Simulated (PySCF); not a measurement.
**GeH2Cl− (SMILES [Cl][GeH2-]): levels of theory compared**

We compute a comparison of 6 runs (CCSDT(Q)/STO-3G, CCSDT/STO-3G, QCISD(T)/STO-3G, CISD/STO-3G, CCSD(T)/STO-3G, FCI/STO-3G) of GeH2Cl−. The job is set up through a Python script.

The results are computed with PySCF 2.14.0.

4 further runs of the same task are left out: 4 set aside as unsound or not needed.

## Step 1: The molecule

GeH2Cl−: 4 atoms, total charge -1, spin state singlet. SMILES: `[Cl][GeH2-]`. The shape comes from GFN2-xTB, which is rough for such elements, and wasn't checked as a minimum.

Bond lengths: Cl1–Ge2 2.321 Å, Ge2–H3 1.756 Å, Ge2–H4 1.757 Å. Angles: Cl1–Ge2–H3 93.9°, Cl1–Ge2–H4 93.5°, H3–Ge2–H4 86.7°.

## Step 2: The energy at CCSDT(Q)/STO-3G (run 1)

Input file calc.py:

```python
# [Cl][GeH2-]
from pyscf import gto, scf, cc

system = gto.M(
    atom=[
    ('Cl', (-1.566020, 0.389730, 1.014420)),
    ('Ge', (0.036260, -0.806600, -0.163840)),
    ('H', (0.151880, 0.384060, -1.448900)),
    ('H', (1.377880, 0.032810, 0.598330)),
],
    basis='sto-3g',
    verbose=3,
    charge=-1,
    max_memory=1860,
)

myscf = scf.RHF(system)
myscf.conv_tol = 1e-10
myscf.kernel()
if not myscf.converged:
    myscf = myscf.newton().run(myscf.mo_coeff, myscf.mo_occ)

mycc = cc.CCSDT(myscf, frozen=14)
mycc.kernel()
e_bracket, e_q = mycc.ccsdt_q()
etot = mycc.e_tot + e_q
print('Final energy', etot)
```

On the command line:

```console
$ OMP_NUM_THREADS=1 python calc.py
```

Standard output:

```text
converged SCF energy = -2507.37828471757
_make_eris_incore_RCCSDT

WARN: A large `blksize` is being used, which may cause large memory consumption
      for storing contraction intermediates. If memory is sufficient, consider using
      `pyscf.cc.rccsdt_highm.RCCSDT` instead.

RCCSDT converged
E(RCCSDT) = -2507.438875405423   E_corr = -0.06059068785455919
E_corr(same-spin) = -0.00082774422259411
E_corr(oppo-spin) = -0.0597629436319651
_make_eris_incore_RCCSDT
Final energy -2507.4388674137367
```

Wall time 2.4 s (1 thread of AMD EPYC 9R45 (Zen 5), shared host); peak memory 0.1 GiB.

## Step 3: A single-point energy at CCSDT/STO-3G (run 2)

Input file job.py:

```python
# [Cl][GeH2-]
from pyscf import gto, scf, cc

molecule = gto.M(
    atom=[
    ('Cl', (-1.566020, 0.389730, 1.014420)),
    ('Ge', (0.036260, -0.806600, -0.163840)),
    ('H', (0.151880, 0.384060, -1.448900)),
    ('H', (1.377880, 0.032810, 0.598330)),
],
    verbose=4,
    basis='sto-3g',
    max_memory=1860,
    charge=-1,
)

mf = scf.RHF(molecule)
mf.conv_tol = 1e-10
mf.kernel()
if not mf.converged:
    mf = mf.newton().run(mf.mo_coeff, mf.mo_occ)

mycc = cc.CCSDT(mf, frozen=14)
mycc.kernel()
energy = mycc.e_tot
print('E = %.10f Eh' % energy)
```

On the command line:

```console
$ OMP_NUM_THREADS=1 python job.py
```

Standard output:

```text
PySCF version 2.14.0

[INPUT] num. atoms = 4
[INPUT] num. electrons = 52
[INPUT] charge = -1
[INPUT] spin (= nelec alpha-beta = 2S) = 0
[INPUT] symmetry False subgroup None
[INPUT] Mole.unit = angstrom
[INPUT] Symbol           X                Y                Z      unit          X                Y                Z       unit  Magmom
[INPUT]  1 Cl    -1.566020000000   0.389730000000   1.014420000000 AA   -2.959348905591   0.736482962527   1.916975975281 Bohr   0.0
[INPUT]  2 Ge     0.036260000000  -0.806600000000  -0.163840000000 AA    0.068521469277  -1.524253092074  -0.309612728249 Bohr   0.0
[INPUT]  3 H      0.151880000000   0.384060000000  -1.448900000000 AA    0.287011603799   0.725768215400  -2.738024181882 Bohr   0.0
[INPUT]  4 H      1.377880000000   0.032810000000   0.598330000000 AA    2.603815832516   0.062001914147   1.130679832111 Bohr   0.0

nuclear repulsion = 149.536647509415
number of shells = 15
number of NR pGTOs = 87
number of NR cGTOs = 29
basis = sto-3g
ecp = {}

[... 37 lines left out ...]
converged SCF energy = -2507.37828471757
[... 16 lines left out ...]
WARN: A large `blksize` is being used, which may cause large memory consumption
[... 12 lines left out ...]
Init t2, MP2 energy = -2507.418367672106  E_corr(MP2) -0.040082954537
[... 13 lines left out ...]
RCCSDT converged
[... 3 lines left out ...]
E = -2507.4388754054 Eh
```

Run time: 0.66 s. Hardware: 1 thread of AMD EPYC 9R45 (Zen 5), shared host; peak memory 0.1 GiB.

Runs 3 to 5 aren't shown in full; the table further down has their settings and results.

## Step 4: The energy at FCI/STO-3G (run 6)

Input file geometry.xyz:

```xyz
4

Cl    -1.566020     0.389730     1.014420
Ge     0.036260    -0.806600    -0.163840
H      0.151880     0.384060    -1.448900
H      1.377880     0.032810     0.598330
```

Input file run.py:

```python
from pyscf import gto, mcscf
from pyscf import fci

molecule = gto.Mole()
molecule.atom = 'geometry.xyz'
molecule.verbose = 4
molecule.max_memory = 1860
molecule.basis = 'sto-3g'
molecule.charge = -1
molecule.build()

hf = molecule.RHF()
hf.conv_tol = 1e-10
hf.kernel()
if not hf.converged:
    hf = hf.newton().run(hf.mo_coeff, hf.mo_occ)

cas = mcscf.CASCI(hf, hf.mo_coeff.shape[-1] - 14, (molecule.nelec[0] - 14, molecule.nelec[1] - 14))  # full CI above the frozen core
cas.fcisolver = fci.direct_spin0.FCI(molecule)  # even spin states alone
cas.kernel()
print('<S^2> = %.4f' % cas.fcisolver.spin_square(cas.ci, cas.ncas, cas.nelecas)[0])
e_final = cas.e_tot
print('E = %.10f Eh' % e_final)
```

On the command line:

```console
$ OMP_NUM_THREADS=1 python run.py
```

Standard output:

```text
PySCF version 2.14.0

[INPUT] num. atoms = 4
[INPUT] num. electrons = 52
[INPUT] charge = -1
[INPUT] spin (= nelec alpha-beta = 2S) = 0
[INPUT] symmetry False subgroup None
[INPUT] Mole.unit = angstrom
[INPUT] Symbol           X                Y                Z      unit          X                Y                Z       unit  Magmom
[INPUT]  1 Cl    -1.566020000000   0.389730000000   1.014420000000 AA   -2.959348905591   0.736482962527   1.916975975281 Bohr   0.0
[INPUT]  2 Ge     0.036260000000  -0.806600000000  -0.163840000000 AA    0.068521469277  -1.524253092074  -0.309612728249 Bohr   0.0
[INPUT]  3 H      0.151880000000   0.384060000000  -1.448900000000 AA    0.287011603799   0.725768215400  -2.738024181882 Bohr   0.0
[INPUT]  4 H      1.377880000000   0.032810000000   0.598330000000 AA    2.603815832516   0.062001914147   1.130679832111 Bohr   0.0

nuclear repulsion = 149.536647509415
number of shells = 15
number of NR pGTOs = 87
number of NR cGTOs = 29
basis = sto-3g
ecp = {}

******** <class 'pyscf.scf.hf.RHF'> ********
method = RHF
initial guess = minao
damping factor = 0
level_shift factor = 0
DIIS = <class 'pyscf.scf.diis.CDIIS'>
diis_start_cycle = 1
diis_space = 8
diis_damp = 0
SCF conv_tol = 1e-10
SCF conv_tol_grad = None
SCF max_cycles = 50
direct_scf = True
direct_scf_tol = 1e-13
Set gradient conv threshold to 1e-05
Initial guess from minao.
init E= -2503.95511254308
  HOMO = -0.409994665514307  LUMO = -0.111136715016776  gap/eV = 8.13234
cycle= 1 E= -2507.32497126227  delta_E= -3.37  |g|= 0.354  |ddm|= 2.16
  HOMO = 0.0685630028030538  LUMO = 0.609163637782512  gap/eV = 14.71049
cycle= 2 E= -2507.37692879324  delta_E= -0.052  |g|= 0.038  |ddm|= 0.631
  HOMO = 0.0237848170390623  LUMO = 0.56241405566262  gap/eV = 14.65685
cycle= 3 E= -2507.37811462095  delta_E= -0.00119  |g|= 0.0128  |ddm|= 0.119
  HOMO = 0.026157044436064  LUMO = 0.564653252826928  gap/eV = 14.65323
cycle= 4 E= -2507.37827683309  delta_E= -0.000162  |g|= 0.00275  |ddm|= 0.0507
  HOMO = 0.025493895066015  LUMO = 0.564192460692594  gap/eV = 14.65873
cycle= 5 E= -2507.37828435816  delta_E= -7.53e-06  |g|= 0.000564  |ddm|= 0.00996
  HOMO = 0.0255180082238257  LUMO = 0.564255665615747  gap/eV = 14.65980
cycle= 6 E= -2507.37828470301  delta_E= -3.45e-07  |g|= 0.000112  |ddm|= 0.00211
  HOMO = 0.0255280329042185  LUMO = 0.564248313366746  gap/eV = 14.65933
cycle= 7 E= -2507.37828471716  delta_E= -1.42e-08  |g|= 1.85e-05  |ddm|= 0.000466
  HOMO = 0.0255264035070148  LUMO = 0.564248241445772  gap/eV = 14.65937
cycle= 8 E= -2507.37828471755  delta_E= -3.87e-10  |g|= 4.54e-06  |ddm|= 6.83e-05
  HOMO = 0.0255266620823528  LUMO = 0.564248663122248  gap/eV = 14.65937
cycle= 9 E= -2507.37828471757  delta_E= -2.09e-11  |g|= 4.74e-07  |ddm|= 1.92e-05
  HOMO = 0.0255266247831866  LUMO = 0.564248624852264  gap/eV = 14.65937
Extra cycle  E= -2507.37828471757  delta_E= -4.55e-13  |g|= 1.89e-07  |ddm|= 1.13e-06
converged SCF energy = -2507.37828471757

******** <class 'pyscf.mcscf.casci.CASCI'> ********
CAS (12e+12e, 15o), ncore = 14, nvir = 0
natorb = False
canonicalization = True
sorting_mo_energy = False
******** <class 'pyscf.fci.direct_spin0.FCISolver'> ********
max. cycles = 100
conv_tol = 1e-10
davidson only = False
linear dependence = 1e-14
level shift = 0.001
max iter space = 12
nroots = 1
pspace_size = 400
spin = None
Density matrix diagonal elements [1.99923498 1.9857115  1.99977542 1.99927633 1.9993874  1.99853089
 1.99986871 1.98634581 1.98721844 1.99365908 1.96476217 1.96066552
 0.02782396 0.05465954 0.04308026]
CASCI converged
CASCI E = -2507.43886014698  E(CI) = -140.068003623561  S^2 = 0.0000000
<S^2> = 0.0000
E = -2507.4388601470 Eh
```

Run time: 1.3 s. Hardware: 1 thread of AMD EPYC 9R45 (Zen 5), shared host; peak memory 0.16 GiB.

## Step 5: All runs side by side

```csv
run,level,energy (Eh),HOMO energy (eV),LUMO energy (eV),HOMO–LUMO gap (eV),wall time
1,CCSDT(Q)/STO-3G,-2507.438867,0.69,15.35,14.66,2.4 s
2,CCSDT/STO-3G,-2507.438875,0.69,15.35,14.66,0.66 s
3,QCISD(T)/STO-3G,-2507.438819,0.69,15.35,14.66,0.38 s
4,CISD/STO-3G,-2507.436446,0.69,15.35,14.66,0.38 s
5,CCSD(T)/STO-3G,-2507.438784,0.69,15.35,14.66,0.36 s
6,FCI/STO-3G,-2507.438860,0.69,15.35,14.66,1.3 s
```

## Step 6: Summary of results

| quantity | value |
| --- | --- |
| run 6: total energy | -2507.43886 Eh |
| run 6: HOMO energy (Hartree–Fock orbitals) | 0.69 eV |
| run 6: LUMO energy (Hartree–Fock orbitals) | 15.35 eV |
| run 6: HOMO–LUMO gap (to an unbound level, set by the basis) | 14.66 eV |
| run 6: correlation energy (14 core orbitals frozen) | -60.6 mEh |

In words: Against full CI in this basis: CCSDT(Q) -0.0 mEh; CCSDT -0.0 mEh; QCISD(T) +0.0 mEh; CISD +2.4 mEh; CCSD(T) +0.1 mEh. In runs 1, 2, 3, 4, 5, 6 the HOMO lies above zero, so the outermost electron may be held by the basis alone. In runs 1, 2, 3, 4, 5, 6 the basis is minimal, so the values are rough. All runs together took 5.5 s, the longest 2.4 s.
